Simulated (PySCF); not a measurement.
# From one method to the next for HLaO2, part 2 of 2

PySCF 2.14.0; each run moves one setting of the base script, with the edits that it forces. Earlier steps stand in the parts before.

**3. SCF alone**

Run 1 changes step after the SCF: optimize → none.

File input.py:

```python
from pyscf import gto, scf

mol = gto.M(
    atom='La 0.0451 -0.0837 -0.2297; O 1.5967 0.2709 0.9669; O -1.8989 0.3866 0.8428; H -2.1881 0.714 1.7263',
    basis='sbkjc',
    ecp={'La': 'sbkjc', 'O': 'sbkjc'},
    charge=0,
    spin=0,
    verbose=4,
)
mf = scf.UHF(mol)
mf.level_shift = 0.3
mf.kernel()
mf.dip_moment()
print('orbital energies (hartree):', [e[max(0, n-3):n+3].round(4) for e, n in zip(mf.mo_energy, mol.nelec)])
```

The run is started by

```bash
> OMP_NUM_THREADS=1 python input.py
```

The program printed:

```text
PySCF version 2.14.0

[INPUT] verbose = 4
[INPUT] num. atoms = 4
[INPUT] num. electrons = 24
[INPUT] charge = 0
[INPUT] spin (= nelec alpha-beta = 2S) = 0
[INPUT] symmetry False subgroup None
[INPUT] Mole.unit = angstrom
[INPUT] Symbol           X                Y                Z      unit          X                Y                Z       unit  Magmom
[INPUT]  1 La     0.045100000000  -0.083700000000  -0.229700000000 AA    0.085226648218  -0.158170076626  -0.434070090813 Bohr   0.0
[INPUT]  2 O      1.596700000000   0.270900000000   0.966900000000 AA    3.017325703093   0.511926807145   1.827176189842 Bohr   0.0
[INPUT]  3 O     -1.898900000000   0.386600000000   0.842800000000 AA   -3.588400937937   0.730568119757   1.592661177783 Bohr   0.0
[INPUT]  4 H     -2.188100000000   0.714000000000   1.726300000000 AA   -4.134909733161   1.349264452939   3.262234208837 Bohr   0.0

nuclear repulsion = 44.30449718535
number of shells = 21
number of NR pGTOs = 96
number of NR cGTOs = 49
basis = sbkjc
ecp = {'La': 'sbkjc', 'O': 'sbkjc'}

******** <class 'pyscf.scf.uhf.UHF'> ********
method = UHF
initial guess = minao
damping factor = 0
level_shift factor = 0.3
DIIS = <class 'pyscf.scf.diis.CDIIS'>
diis_start_cycle = 1
diis_space = 8
diis_damp = 0
SCF conv_tol = 1e-09
SCF conv_tol_grad = None
SCF max_cycles = 50
direct_scf = True
direct_scf_tol = 1e-13
number electrons alpha = 12  beta = 12
Set gradient conv threshold to 3.16228e-05
init E= -59.819534876618
[... the frontier-level lines of each cycle are left out ...]
cycle= 1 E= -62.8149614408351  delta_E=   -3  |g|= 0.572  |ddm|=  3.2
cycle= 2 E= -63.0044922820489  delta_E= -0.19  |g|= 0.344  |ddm|= 0.764
cycle= 3 E= -63.0634914813381  delta_E= -0.059  |g|= 0.0855  |ddm|= 0.248
cycle= 4 E= -63.0749370327609  delta_E= -0.0114  |g|= 0.0424  |ddm|= 0.146
cycle= 5 E= -63.0800065957939  delta_E= -0.00507  |g|= 0.0279  |ddm|= 0.105
cycle= 6 E= -63.0825987021565  delta_E= -0.00259  |g|= 0.0177  |ddm|= 0.088
cycle= 7 E= -63.0836336645951  delta_E= -0.00103  |g|= 0.00955  |ddm|= 0.0604
cycle= 8 E= -63.0839636468634  delta_E= -0.00033  |g|= 0.0051  |ddm|= 0.0344
cycle= 9 E= -63.0840659413646  delta_E= -0.000102  |g|= 0.00286  |ddm|= 0.018
cycle= 10 E= -63.0840948398315  delta_E= -2.89e-05  |g|= 0.00155  |ddm|= 0.00805
cycle= 11 E= -63.0841047732827  delta_E= -9.93e-06  |g|= 0.000807  |ddm|= 0.00503
cycle= 12 E= -63.0841075847784  delta_E= -2.81e-06  |g|= 0.00041  |ddm|= 0.00281
cycle= 13 E= -63.0841082735082  delta_E= -6.89e-07  |g|= 0.000211  |ddm|= 0.00141
cycle= 14 E= -63.0841084404528  delta_E= -1.67e-07  |g|= 0.000105  |ddm|= 0.00067
cycle= 15 E= -63.084108480354  delta_E= -3.99e-08  |g|= 5.36e-05  |ddm|= 0.000317
cycle= 16 E= -63.0841084902602  delta_E= -9.91e-09  |g|= 2.78e-05  |ddm|= 0.000157
cycle= 17 E= -63.0841084927519  delta_E= -2.49e-09  |g|= 1.42e-05  |ddm|= 7.97e-05
cycle= 18 E= -63.0841084933877  delta_E= -6.36e-10  |g|= 7.41e-06  |ddm|= 4.19e-05
Extra cycle  E= -63.0841084935714  delta_E= -1.84e-10  |g|= 3.96e-06  |ddm|= 2.74e-05
converged SCF energy = -63.0841084935714  <S^2> = 3.1042635e-09  2S+1 = 1
Dipole moment(X, Y, Z, Debye): -1.95011, -2.60507, -7.57584
orbital energies (hartree): [array([-0.3584, -0.3559, -0.3434, -0.0203,  0.0152,  0.0339]), array([-0.3584, -0.3559, -0.3434, -0.0203,  0.0152,  0.0339])]
```

It took 1.4 s on 1 thread of Arm Neoverse N1, shared host.

Result: E(SCF) = -63.084108 Eh (no change), μ = 8.25 D.

**4. MP2**

Run 2 changes step after the SCF: optimize → mp2.

File input.py:

```python
from pyscf import gto, scf, mp

mol = gto.M(
    atom='La 0.0451 -0.0837 -0.2297; O 1.5967 0.2709 0.9669; O -1.8989 0.3866 0.8428; H -2.1881 0.714 1.7263',
    basis='sbkjc',
    ecp={'La': 'sbkjc', 'O': 'sbkjc'},
    charge=0,
    spin=0,
    verbose=4,
)
mf = scf.UHF(mol)
mf.level_shift = 0.3
mf.kernel()
mp.MP2(mf).kernel()
mf.dip_moment()
print('orbital energies (hartree):', [e[max(0, n-3):n+3].round(4) for e, n in zip(mf.mo_energy, mol.nelec)])
```

The run is started by

```bash
> OMP_NUM_THREADS=1 python input.py
```

The program printed:

```text
PySCF version 2.14.0

[INPUT] verbose = 4
[INPUT] num. atoms = 4
[INPUT] num. electrons = 24
[INPUT] charge = 0
[INPUT] spin (= nelec alpha-beta = 2S) = 0
[INPUT] symmetry False subgroup None
[INPUT] Mole.unit = angstrom
[INPUT] Symbol           X                Y                Z      unit          X                Y                Z       unit  Magmom
[INPUT]  1 La     0.045100000000  -0.083700000000  -0.229700000000 AA    0.085226648218  -0.158170076626  -0.434070090813 Bohr   0.0
[INPUT]  2 O      1.596700000000   0.270900000000   0.966900000000 AA    3.017325703093   0.511926807145   1.827176189842 Bohr   0.0
[INPUT]  3 O     -1.898900000000   0.386600000000   0.842800000000 AA   -3.588400937937   0.730568119757   1.592661177783 Bohr   0.0
[INPUT]  4 H     -2.188100000000   0.714000000000   1.726300000000 AA   -4.134909733161   1.349264452939   3.262234208837 Bohr   0.0

nuclear repulsion = 44.30449718535
number of shells = 21
number of NR pGTOs = 96
number of NR cGTOs = 49
basis = sbkjc
ecp = {'La': 'sbkjc', 'O': 'sbkjc'}

******** <class 'pyscf.scf.uhf.UHF'> ********
method = UHF
initial guess = minao
damping factor = 0
level_shift factor = 0.3
DIIS = <class 'pyscf.scf.diis.CDIIS'>
diis_start_cycle = 1
diis_space = 8
diis_damp = 0
SCF conv_tol = 1e-09
SCF conv_tol_grad = None
SCF max_cycles = 50
direct_scf = True
direct_scf_tol = 1e-13
number electrons alpha = 12  beta = 12
Set gradient conv threshold to 3.16228e-05
init E= -59.819534876618
[... the frontier-level lines of each cycle are left out ...]
cycle= 1 E= -62.8149614408351  delta_E=   -3  |g|= 0.572  |ddm|=  3.2
cycle= 2 E= -63.0044922820489  delta_E= -0.19  |g|= 0.344  |ddm|= 0.764
cycle= 3 E= -63.0634914813381  delta_E= -0.059  |g|= 0.0855  |ddm|= 0.248
cycle= 4 E= -63.0749370327609  delta_E= -0.0114  |g|= 0.0424  |ddm|= 0.146
cycle= 5 E= -63.0800065957939  delta_E= -0.00507  |g|= 0.0279  |ddm|= 0.105
cycle= 6 E= -63.0825987021565  delta_E= -0.00259  |g|= 0.0177  |ddm|= 0.088
cycle= 7 E= -63.0836336645951  delta_E= -0.00103  |g|= 0.00955  |ddm|= 0.0604
cycle= 8 E= -63.0839636468634  delta_E= -0.00033  |g|= 0.0051  |ddm|= 0.0344
cycle= 9 E= -63.0840659413646  delta_E= -0.000102  |g|= 0.00286  |ddm|= 0.018
cycle= 10 E= -63.0840948398315  delta_E= -2.89e-05  |g|= 0.00155  |ddm|= 0.00805
cycle= 11 E= -63.0841047732827  delta_E= -9.93e-06  |g|= 0.000807  |ddm|= 0.00503
cycle= 12 E= -63.0841075847784  delta_E= -2.81e-06  |g|= 0.00041  |ddm|= 0.00281
cycle= 13 E= -63.0841082735082  delta_E= -6.89e-07  |g|= 0.000211  |ddm|= 0.00141
cycle= 14 E= -63.0841084404528  delta_E= -1.67e-07  |g|= 0.000105  |ddm|= 0.00067
cycle= 15 E= -63.084108480354  delta_E= -3.99e-08  |g|= 5.36e-05  |ddm|= 0.000317
cycle= 16 E= -63.0841084902602  delta_E= -9.91e-09  |g|= 2.78e-05  |ddm|= 0.000157
cycle= 17 E= -63.0841084927519  delta_E= -2.49e-09  |g|= 1.42e-05  |ddm|= 7.97e-05
cycle= 18 E= -63.0841084933877  delta_E= -6.36e-10  |g|= 7.41e-06  |ddm|= 4.19e-05
Extra cycle  E= -63.0841084935714  delta_E= -1.84e-10  |g|= 3.96e-06  |ddm|= 2.74e-05
converged SCF energy = -63.0841084935714  <S^2> = 3.1042635e-09  2S+1 = 1

******** <class 'pyscf.mp.ump2.UMP2'> ********
nocc = (np.int64(12), np.int64(12)), nmo = (49, 49)
E(UMP2) = -63.4945148177326  E_corr = -0.410406324161137
E(SCS-UMP2) = -63.4732000160459  E_corr = -0.389091522474484
E_corr(same-spin) = -0.119303153675632
E_corr(oppo-spin) = -0.291103170485505
Dipole moment(X, Y, Z, Debye): -1.95011, -2.60507, -7.57584
orbital energies (hartree): [array([-0.3584, -0.3559, -0.3434, -0.0203,  0.0152,  0.0339]), array([-0.3584, -0.3559, -0.3434, -0.0203,  0.0152,  0.0339])]
```

It took 1.7 s on 1 thread of Arm Neoverse N1, shared host.

This run: E(SCF) = -63.084108 Eh (no change), E(MP2) − E(SCF) = -0.41041 Eh, μ = 8.25 D (of the SCF density).

**5. Comparison**

The summary covers parts 1 to 2.

| run | E(SCF) (hartree) | from base (eV) | cycles | gap (eV) | SCF dipole (D) | after the SCF |
| --- | --- | --- | --- | --- | --- | --- |
| base | -63.084108 | 0 | 18 | 8.79 | n/a | -0.129 eV |
| SCF alone | -63.084108 | 0.0000 | 18 | 8.79 | 8.25 | n/a |
| MP2 | -63.084108 | 0.0000 | 18 | 8.79 | 8.25 | MP2 correlation -11.168 eV |

SCF columns refer to the geometry typed in the script.

Wall time on 1 thread of Arm Neoverse N1, shared host, start-up included: base 27 s; SCF alone 1.4 s; MP2 1.7 s.

**Reading.** Total energies from different bases, Hamiltonians or methods carry different errors, so properties are taken as differences within one set-up.
